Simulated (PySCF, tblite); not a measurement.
# C6H4BrO radical: geometry, infrared bands and EPR parameters

Aim: predict the infrared bands and EPR parameters of C6H4BrO radical (`Oc1c[c]c(Br)cc1`).

Programs: tblite 0.8.0 and PySCF 2.14.0, with density-fitted response routines of our own. Each step states its level of theory. These are calculated values for one molecule in the gas phase, unless marked as measured. Atoms are numbered from 0 throughout.

### Step 1. The molecule as given

12 atoms, charge 0, multiplicity 2; geometry from: force field or distance geometry start.

Bonds of the start (Å): O0–C1 1.35, C1–C2 1.41, C2–C3 1.38, C3–C4 1.38, C4–Br5 1.88, C4–C6 1.40, C6–C7 1.39, C7–C1 1.40, O0–H8 0.97, C2–H9 1.09, C6–H10 1.08, C7–H11 1.08.

### Step 2. Optimising the geometry with GFN2-xTB

Job settings and geometry (Å):

```
{"job": {"kind": "relax", "xc": "GFN2-xTB", "basis": "xTB"}, "charge": 0, "multiplicity": 2}
O     -2.404400     0.291400    -0.020600
C     -1.077100     0.054000    -0.006500
C     -0.563400    -1.237600     0.206500
C      0.806100    -1.425900     0.209900
C      1.667100    -0.355800     0.042200
Br     3.524500    -0.660500     0.058700
C      1.166800     0.933500    -0.169000
C     -0.208700     1.135600    -0.176400
H     -2.883200    -0.544800     0.121300
H     -1.232200    -2.086800     0.352200
H      1.831500     1.772900    -0.310500
H     -0.625800     2.123300    -0.333800
```

Command:

```sh
> OMP_NUM_THREADS=1 python probes_run.py task.json out
```

One launch serves the whole session: the jobs run in the order shown.

**Question.** This job is followed by: GFN2-xTB harmonic vibrations, gas phase; UKS B3LYP, def2-TZVP-core on Br, pcH-1 on C H O, non-relativistic, mean-field spin-orbit, GIAO. Predict these results of the whole session: strongest single infrared mode (GFN2-xTB); zero-point energy (GFN2-xTB); g(iso) (B3LYP); ⟨S²⟩; largest a(iso); potential on the surface of density 0.002 e/bohr³, 1st and 99th percentile.

As calculated:

| quantity | value |
| --- | --- |
| strongest single infrared mode (GFN2-xTB) | 1448 cm⁻¹, 265 km/mol |
| zero-point energy (GFN2-xTB) | 49.1 kcal/mol |
| g(iso) (B3LYP) | 2.00037 |
| ⟨S²⟩ | 0.757 (exact 0.75) |
| largest a(iso) | 13C on C3, 417.4 MHz |
| potential on the surface of density 0.002 e/bohr³, 1st and 99th percentile | -0.87 V and 2.83 V |

Over 18 steps the energy fell by 0.072 eV; of the close pairs, C4–Br5 changed most, 1.882 to 1.907 Å. No mode is imaginary among the 30: a minimum at this level. The strongest single mode, at 1448 cm⁻¹, has its largest shares on C1, C3 and C7 (the list is cut at 3 atoms). Unscaled tight-binding wavenumbers are off by several per cent, some by more. Its intensities can rank the bands wrongly. C3 carries the largest spin population, 1.00 e. The isotropic g lies 1.9 ppt below the free-electron value. The hyperfine terms hold no scalar relativity, which the heavier nuclei need. These values are for one conformer; the search (at its own cheap level) found 1 more, at 0.30 kcal/mol, and measured spectra average over such forms.

Wall time of the runs with 12 atoms in the input: PySCF, 2.9 min. They ran on one thread of Intel Xeon Platinum 8488C. The times give a sense of scale. The hosts were shared, so the times are rough.
